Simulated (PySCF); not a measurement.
# RuCl4+: ligand-field states, part 2 of 3

PySCF 2.14.0. Atoms count from 0.

## 5. Ligand-field states: state-averaged CASSCF (angle to the S4 axis at 60°)

What the job is given:

```
{"job": {"kind": "lf", "basis": {"metal": "x2c-TZVPall", "ligand": "x2c-SVPall"}, "nevpt": true, "reuse": true}, "charge": 1, "metal": "Ru", "open_shell": "d3"}
Ru     0.000000     0.000000     0.000000
Cl     1.319663     1.319663     1.077500
Cl    -1.319663    -1.319663     1.077500
Cl    -1.319663     1.319663    -1.077500
Cl     1.319663    -1.319663    -1.077500
```

With the program's defaults for keys left out, this is: state-averaged CASSCF of the metal d shell, SC-NEVPT2 on the averaged canonical orbitals, state-interaction spin-orbit coupling.

Standard output:

```text
basis functions 135, electrons 111, active (3e, 5o)
start from the orbitals of the previous structure
stage 1: DIIS on the effective Fock matrix, level shift 0.30
cycle   1  E = -6367.7677297561  dE = -6.368e+03  max|g| = 5.808e+00
cycle   2  E = -6370.2559151788  dE = -2.488e+00  max|g| = 4.342e-01
cycle   3  E = -6370.5071651629  dE = -2.512e-01  max|g| = 2.049e-01
cycle   4  E = -6369.1793805443  dE =  1.328e+00  max|g| = 4.793e-01
cycle   5  E = -6369.2092866338  dE = -2.991e-02  max|g| = 4.683e-01
cycle   6  E = -6369.4030017023  dE = -1.937e-01  max|g| = 2.344e-01
cycle   7  E = -6369.8676780419  dE = -4.647e-01  max|g| = 4.299e-01
cycle   8  E = -6370.3539440153  dE = -4.863e-01  max|g| = 2.538e-01
cycle   9  E = -6370.5011687825  dE = -1.472e-01  max|g| = 1.508e-01
cycle  10  E = -6370.5453522937  dE = -4.418e-02  max|g| = 7.402e-02
cycle  11  E = -6370.5580552594  dE = -1.270e-02  max|g| = 5.903e-02
cycle  12  E = -6370.5614642251  dE = -3.409e-03  max|g| = 3.851e-02
cycle  13  E = -6370.5637513865  dE = -2.287e-03  max|g| = 3.052e-02
cycle  14  E = -6370.5653086394  dE = -1.557e-03  max|g| = 3.077e-02
cycle  15  E = -6370.5659092346  dE = -6.006e-04  max|g| = 3.057e-02
stage 2: quasi-Newton rotations from the point of smallest gradient
cycle  17  E = -6370.5667858254  dE = -3.034e-03  max|g| = 1.849e-02
cycle  18  E = -6370.5668625507  dE = -7.673e-05  max|g| = 2.417e-02
cycle  19  E = -6370.5672552600  dE = -3.927e-04  max|g| = 6.079e-03
cycle  20  E = -6370.5673321810  dE = -7.692e-05  max|g| = 2.125e-03
cycle  21  E = -6370.5673379181  dE = -5.737e-06  max|g| = 4.050e-04
cycle  22  E = -6370.5673383137  dE = -3.956e-07  max|g| = 1.402e-04
cycle  23  E = -6370.5673384332  dE = -1.196e-07  max|g| = 8.174e-05
cycle  24  E = -6370.5673384453  dE = -1.202e-08  max|g| = 3.468e-05
cycle  25  E = -6370.5673384490  dE = -3.717e-09  max|g| = 8.648e-06
converged average energy = -6370.5673384490

 mult deg   label        CASSCF/cm-1   NEVPT2/cm-1
   2   1   2B1                 0.0           0.0
   2   1   2A1              1091.8        1075.4
   4   2   4E               1972.9        4403.1
   2   2   2E               9844.9       10476.7
   4   1   4A2              8053.4       10667.2
   2   2   2E              11516.5       11989.4
   2   2   2E              13951.1       13019.7
   4   1   4B2             13743.9       16122.0
   2   1   2A2             16461.3       16622.5
   2   1   2B2             16815.3       17326.7
   4   1   4A2             18577.6       17541.7
   2   2   2E              19506.8       18215.2
   2   1   2A2             18991.6       18799.0
   2   1   2A1             20486.8       20838.7
   4   2   4E              19580.5       21410.6
   2   1   2B1             22116.8       21457.7
   2   1   2A2             23401.6       22005.4
   2   1   2B2             22333.7       22186.7
   2   1   2B2             27010.6       23914.8
   2   1   2A2             28236.3       24051.2
   4   2   4E              26265.3       24626.3
   2   1   2B2             30272.8       25600.3
   2   1   2B1             29559.1       26192.0
   2   1   2A1             28701.6       26469.5
   2   2   2E              29610.4       27654.7
   2   2   2E              30771.1       28388.1
   2   2   2E              34010.0       29798.9
   2   2   2E              32812.4       30033.5
   4   1   4B1             32558.7       32841.6
   2   2   2E              40365.6       33527.5
   2   1   2A1             37821.2       34287.8
   2   1   2A2             41562.9       36880.9
   2   1   2B1             40682.3       36990.9
   2   1   2A1             47970.7       37876.6
   2   1   2B1             51345.2       39425.4
   2   1   2B2             52415.5       40579.3
   2   2   2E              55288.3       43964.9

spin-orbit levels / cm-1
      0.00  x2  2B1 0.95 4E 0.05
   1124.43  x2  2A1 0.96
   4506.79  x2  4E 0.99
   4632.74  x2  4E 0.96 2B1 0.04
   4720.27  x2  4E 0.99
   4906.77  x2  4E 0.97
  10560.65  x2  2E 0.65 4A2 0.34
  10566.63  x2  2E 0.86 4A2 0.12
  10983.83  x2  4A2 0.86 2E 0.12
  11065.12  x2  4A2 0.65 2E 0.33
  12089.09  x2  2E 0.97
  12174.43  x2  2E 0.95
  13127.20  x2  2E 0.96
  13175.12  x2  2E 0.95
  16500.53  x2  4B2 0.98
  16575.50  x2  4B2 0.93
  16797.17  x2  2A2 0.95
  17394.26  x2  2B2 0.93 4E 0.05
  17832.18  x2  4A2 0.93 2E 0.05
  17871.89  x2  4A2 0.88 2E 0.09
  18390.53  x2  2E 0.84 2A2 0.07 4A2 0.06
  18606.30  x2  2E 0.88 4A2 0.09
  19005.65  x2  2A2 0.90 2E 0.07
  21144.94  x2  2A1 0.97
  21638.31  x2  4E 0.58 2B1 0.38
  21769.35  x2  4E 0.89 2B1 0.05
  21777.64  x2  4E 0.98
  21799.60  x2  4E 0.97
  21853.43  x2  2B1 0.55 4E 0.41
  22272.56  x2  2A2 0.96
```

It took 10 s on 1 thread of Arm Neoverse V2, shared host; peak memory 0.35 GiB.

Warnings kept with the result: an active orbital is not mainly the metal shell.

An active orbital is only 52 % metal, under the run's own bar for a metal shell, so levels, ζ, ground spin and magnetism of this run may not be those of the metal's shell and are not read here.

## 6. Ligand-field states: state-averaged CASSCF (angle to the S4 axis at 65°)

What the job is given:

```
{"job": {"kind": "lf", "basis": {"metal": "x2c-TZVPall", "ligand": "x2c-SVPall"}, "nevpt": true, "reuse": true}, "charge": 1, "metal": "Ru", "open_shell": "d3"}
Ru     0.000000     0.000000     0.000000
Cl     1.381046     1.381046     0.910742
Cl    -1.381046    -1.381046     0.910742
Cl    -1.381046     1.381046    -0.910742
Cl     1.381046    -1.381046    -0.910742
```

Level: state-averaged CASSCF of the metal d shell, SC-NEVPT2 on the averaged canonical orbitals, state-interaction spin-orbit coupling.

Standard output:

```text
basis functions 135, electrons 111, active (3e, 5o)
start from the orbitals of the previous structure
stage 1: DIIS on the effective Fock matrix, level shift 0.30
cycle   1  E = -6369.6416439742  dE = -6.370e+03  max|g| = 2.755e+00
cycle   2  E = -6370.4559770897  dE = -8.143e-01  max|g| = 2.683e-01
cycle   3  E = -6370.5342046460  dE = -7.823e-02  max|g| = 1.116e-01
cycle   4  E = -6370.0194391303  dE =  5.148e-01  max|g| = 2.339e-01
cycle   5  E = -6370.0472326956  dE = -2.779e-02  max|g| = 1.972e-01
cycle   6  E = -6370.2886432033  dE = -2.414e-01  max|g| = 4.676e-01
cycle   7  E = -6370.4503541917  dE = -1.617e-01  max|g| = 4.166e-01
cycle   8  E = -6370.4787318311  dE = -2.838e-02  max|g| = 3.728e-01
cycle   9  E = -6370.4903463824  dE = -1.161e-02  max|g| = 3.451e-01
cycle  10  E = -6370.5140934309  dE = -2.375e-02  max|g| = 2.786e-01
cycle  11  E = -6370.5158005363  dE = -1.707e-03  max|g| = 2.721e-01
cycle  12  E = -6370.5117446104  dE =  4.056e-03  max|g| = 2.909e-01
cycle  13  E = -6370.4923665261  dE =  1.938e-02  max|g| = 3.458e-01
cycle  14  E = -6370.5037987006  dE = -1.143e-02  max|g| = 3.164e-01
cycle  15  E = -6370.5144801471  dE = -1.068e-02  max|g| = 2.836e-01
stage 2: quasi-Newton rotations from the point of smallest gradient
cycle  17  E = -6370.5445775099  dE = -1.037e-02  max|g| = 8.220e-02
cycle  18  E = -6370.5456462990  dE = -1.069e-03  max|g| = 5.434e-02
cycle  19  E = -6370.5513809241  dE = -5.735e-03  max|g| = 3.740e-03
cycle  20  E = -6370.5514383029  dE = -5.738e-05  max|g| = 2.110e-03
cycle  21  E = -6370.5514614732  dE = -2.317e-05  max|g| = 9.285e-04
cycle  22  E = -6370.5514631325  dE = -1.659e-06  max|g| = 3.355e-04
cycle  23  E = -6370.5514635192  dE = -3.867e-07  max|g| = 1.480e-04
cycle  24  E = -6370.5514635548  dE = -3.558e-08  max|g| = 7.140e-05
cycle  25  E = -6370.5514635648  dE = -1.002e-08  max|g| = 2.908e-05
cycle  26  E = -6370.5514635671  dE = -2.318e-09  max|g| = 1.223e-05
cycle  27  E = -6370.5514635678  dE = -6.894e-10  max|g| = 6.221e-06
converged average energy = -6370.5514635678

 mult deg   label        CASSCF/cm-1   NEVPT2/cm-1
   2   1   2B1                 0.0           0.0
   2   1   2A1              1978.6        2588.4
   4   2   4E                259.8        3771.2
   2   2   2E               8017.1        9804.6
   2   2   2E               9889.6       11450.3
   2   2   2E              12375.5       12404.7
   4   1   4A2              9762.1       13905.8
   4   1   4B2             10485.5       14952.6
   4   1   4A2             16923.0       17065.1
   2   2   2E              18013.4       18077.5
   2   1   2B1             17728.9       18961.7
   2   1   2A1             17174.9       19494.4
   2   1   2A2             17923.6       19766.2
   2   1   2B2             18397.3       20539.8
   2   1   2A2             20726.2       21390.3
   2   1   2B2             23190.4       21906.4
   2   1   2B2             22030.0       22078.4
   2   1   2A2             22343.0       22692.4
   2   1   2A1             26800.5       24661.3
   2   1   2A2             28177.5       24933.8
   4   2   4E              21999.5       24942.1
   2   1   2B1             27126.9       25311.9
   4   2   4E              29797.1       29395.6
   2   2   2E              29599.2       29915.0
   2   2   2E              32075.5       31186.6
   2   2   2E              33895.3       31727.6
   2   1   2B2             35141.0       31853.4
   2   2   2E              37083.5       34193.9
   2   2   2E              41367.5       35420.6
   4   1   4B1             33475.1       35451.5
   2   1   2A2             42364.1       39416.7
   2   1   2B1             43558.4       40757.5
   2   1   2A1             43663.5       41272.8
   2   1   2A1             49828.1       42230.5
   2   1   2B2             53743.2       43370.5
   2   1   2B1             58656.9       48357.6
   2   2   2E              61821.3       52238.4

spin-orbit levels / cm-1
      0.00  x2  2B1 0.93 4E 0.06
   2549.15  x2  2A1 0.87 4E 0.12
   3921.40  x2  4E 0.99
   4059.97  x2  4E 0.94 2B1 0.05
   4132.52  x2  4E 0.99
   4413.28  x2  4E 0.88 2A1 0.11
   9965.60  x2  2E 0.98
  10066.05  x2  2E 0.97
  11564.25  x2  2E 0.96
  11684.15  x2  2E 0.95 4B2 0.03
  12474.57  x2  2E 0.88 4A2 0.08
  12483.30  x2  2E 0.93 4A2 0.03
  14301.49  x2  4A2 0.95
  14403.24  x2  4A2 0.89 2E 0.08
  15379.40  x2  4B2 0.97
  15481.54  x2  4B2 0.93
  17362.06  x2  4A2 0.98
  17410.06  x2  4A2 0.98
  18255.48  x2  2E 0.98
  18421.65  x2  2E 0.99
  19319.88  x2  2B1 0.98
  19841.69  x2  2A1 0.94 2A2 0.04
  20125.40  x2  2A2 0.95 2A1 0.04
  20825.58  x2  2B2 0.96
  21632.50  x2  2A2 0.97
  22184.59  x2  2B2 0.58 2B2 0.36 4E 0.04
  22241.86  x2  2B2 0.63 2B2 0.34
  22917.58  x2  2A2 0.97
  24875.99  x2  2A1 0.69 4E 0.18 2A2 0.12
  25134.14  x2  2A2 0.82 4E 0.09 2A1 0.06
```

Run time: 11 s. Hardware: 1 thread of Arm Neoverse V2, shared host; peak memory 0.35 GiB.

Warnings kept with the result: an active orbital is not mainly the metal shell.

An active orbital is only 51 % metal, under the run's own bar for a metal shell, so levels, ζ, ground spin and magnetism of this run may not be those of the metal's shell and are not read here.

## 7. Ligand-field states: state-averaged CASSCF (angle to the S4 axis at 72°)

What the job is given:

```
{"job": {"kind": "lf", "basis": {"metal": "x2c-TZVPall", "ligand": "x2c-SVPall"}, "nevpt": true, "reuse": true}, "charge": 1, "metal": "Ru", "open_shell": "d3"}
Ru     0.000000     0.000000     0.000000
Cl     1.449234     1.449234     0.665932
Cl    -1.449234    -1.449234     0.665932
Cl    -1.449234     1.449234    -0.665932
Cl     1.449234    -1.449234    -0.665932
```

Level: state-averaged CASSCF of the metal d shell, SC-NEVPT2 on the averaged canonical orbitals, state-interaction spin-orbit coupling.

Standard output:

```text
basis functions 135, electrons 111, active (3e, 5o)
start from the orbitals of the previous structure
stage 1: DIIS on the effective Fock matrix, level shift 0.30
cycle   1  E = -6368.7556839187  dE = -6.369e+03  max|g| = 5.574e+00
cycle   2  E = -6369.7869641354  dE = -1.031e+00  max|g| = 3.874e-01
cycle   3  E = -6370.2963460177  dE = -5.094e-01  max|g| = 5.270e-01
cycle   4  E = -6370.5032287919  dE = -2.069e-01  max|g| = 7.856e-02
cycle   5  E = -6370.5127369306  dE = -9.508e-03  max|g| = 3.894e-02
cycle   6  E = -6370.5156275758  dE = -2.891e-03  max|g| = 1.624e-02
cycle   7  E = -6370.5162115728  dE = -5.840e-04  max|g| = 1.036e-02
cycle   8  E = -6370.5164177144  dE = -2.061e-04  max|g| = 5.920e-03
cycle   9  E = -6370.5164934944  dE = -7.578e-05  max|g| = 3.358e-03
cycle  10  E = -6370.5165205482  dE = -2.705e-05  max|g| = 2.797e-03
cycle  11  E = -6370.5165368956  dE = -1.635e-05  max|g| = 2.122e-03
cycle  12  E = -6370.5165412653  dE = -4.370e-06  max|g| = 2.034e-03
cycle  13  E = -6370.5165442241  dE = -2.959e-06  max|g| = 1.899e-03
cycle  14  E = -6370.5165470819  dE = -2.858e-06  max|g| = 1.693e-03
cycle  15  E = -6370.5165490228  dE = -1.941e-06  max|g| = 1.539e-03
cycle  16  E = -6370.5165497486  dE = -7.258e-07  max|g| = 1.452e-03
cycle  17  E = -6370.5165503502  dE = -6.016e-07  max|g| = 1.404e-03
cycle  18  E = -6370.5165509909  dE = -6.407e-07  max|g| = 1.327e-03
cycle  19  E = -6370.5165515626  dE = -5.717e-07  max|g| = 1.272e-03
cycle  20  E = -6370.5165519008  dE = -3.382e-07  max|g| = 1.249e-03
cycle  21  E = -6370.5165522507  dE = -3.498e-07  max|g| = 1.165e-03
cycle  22  E = -6370.5165524904  dE = -2.398e-07  max|g| = 1.135e-03
cycle  23  E = -6370.5165529226  dE = -4.322e-07  max|g| = 1.100e-03
cycle  24  E = -6370.5165534379  dE = -5.152e-07  max|g| = 1.104e-03
cycle  25  E = -6370.5165535423  dE = -1.044e-07  max|g| = 1.089e-03
cycle  26  E = -6370.5165534395  dE =  1.027e-07  max|g| = 1.139e-03
stage 2: quasi-Newton rotations from the point of smallest gradient
cycle  28  E = -6370.5165545087  dE = -9.665e-07  max|g| = 1.322e-03
cycle  29  E = -6370.5165565625  dE = -2.054e-06  max|g| = 3.968e-04
cycle  30  E = -6370.5165569373  dE = -3.748e-07  max|g| = 1.668e-04
cycle  31  E = -6370.5165571196  dE = -1.823e-07  max|g| = 9.422e-05
cycle  32  E = -6370.5165571636  dE = -4.403e-08  max|g| = 6.308e-05
cycle  33  E = -6370.5165571734  dE = -9.828e-09  max|g| = 2.492e-05
cycle  34  E = -6370.5165571762  dE = -2.783e-09  max|g| = 1.082e-05
cycle  35  E = -6370.5165571769  dE = -6.976e-10  max|g| = 5.887e-06
converged average energy = -6370.5165571769

 mult deg   label        CASSCF/cm-1   NEVPT2/cm-1
   2   1   2B1                 0.0           0.0
   4   2   4E              -2531.6        4061.8
   2   1   2A1              2670.4        5301.6
   2   2   2E               5172.1        9747.8
   2   2   2E               7004.4       11792.2
   2   2   2E               9679.4       12103.9
   4   1   4A2              4558.9       12302.0
   4   1   4B2              5686.1       15553.6
   2   1   2B1             11134.1       16902.4
   2   1   2A2             12100.9       17878.1
   2   1   2A1             12131.8       19576.8
   2   1   2B2             13814.0       20289.2
   2   2   2E              15389.0       20464.3
   2   1   2B2             17578.3       20793.6
   2   1   2A1             22125.2       23008.4
   2   1   2A2             18317.1       23062.3
   4   1   4A2             21471.9       25098.9
   2   1   2B1             23415.5       25966.2
   2   2   2E              24065.3       27973.7
   2   1   2B2             27014.0       28274.0
   2   1   2A2             27914.0       31049.7
   4   2   4E              25051.7       31363.1
   2   1   2A2             32622.4       33221.9
   2   2   2E              34789.9       37320.9
   2   2   2E              36549.6       38013.4
   4   2   4E              34639.9       38383.9
   4   1   4B1             34819.5       41485.4
   2   2   2E              41483.0       43083.8
   2   1   2B2             42384.4       43140.6
   2   2   2E              44895.5       43984.3
   2   1   2A2             43499.6       45051.7
   2   1   2B1             45019.1       46491.3
   2   1   2A1             48128.2       47069.4
   2   1   2B2             56272.6       49989.8
   2   1   2A1             58318.5       57140.2
   2   1   2B1             71521.8       65664.4
   2   2   2E              71992.7       66579.9

spin-orbit levels / cm-1
      0.00  x2  2B1 0.94 4E 0.05
   4140.00  x2  4E 0.83 2A1 0.16
   4172.23  x2  4E 0.98
   4300.87  x2  4E 0.95 2B1 0.04
   4438.60  x2  4E 0.98
   5760.62  x2  2A1 0.81 4E 0.18
   9858.13  x2  2E 0.97
   9956.37  x2  2E 0.94 4A2 0.04
  11604.28  x2  2E 0.51 4A2 0.28 2E 0.16
  11909.81  x2  2E 0.49 4A2 0.25 2E 0.25
  12067.68  x2  2E 0.51 2E 0.38 4A2 0.09
  12081.73  x2  2E 0.52 2E 0.40 4B2 0.04
  12937.45  x2  4A2 0.70 2E 0.20 2E 0.09
  13273.57  x2  4A2 0.59 2E 0.31 2E 0.08
  15940.91  x2  4B2 0.97
  16029.11  x2  4B2 0.95
  17242.64  x2  2B1 0.97
  18223.29  x2  2A2 0.99
  19898.56  x2  2A1 0.98
  20592.00  x2  2B2 0.69 2E 0.25 2B2 0.04
  20647.20  x2  2E 0.97
  20737.05  x2  2E 0.57 2B2 0.30 2B2 0.11
  21176.95  x2  2B2 0.83 2E 0.16
  23258.92  x2  2A2 0.64 2A1 0.33
  23495.40  x2  2A1 0.63 2A2 0.35
  25320.45  x2  4A2 0.98
  25328.81  x2  4A2 0.99
  26357.53  x2  2B1 0.98
  28296.49  x2  2B2 0.84 2E 0.09 4E 0.06
  28433.82  x2  2E 0.89 2B2 0.09
```

Run time: 13 s. Hardware: 1 thread of Arm Neoverse V2, shared host; peak memory 0.35 GiB.

Warnings kept with the result: an active orbital is not mainly the metal shell.

An active orbital is only 51 % metal, under the run's own bar for a metal shell, so levels, ζ, ground spin and magnetism of this run may not be those of the metal's shell and are not read here.

(Continued in part 3 of 3.)
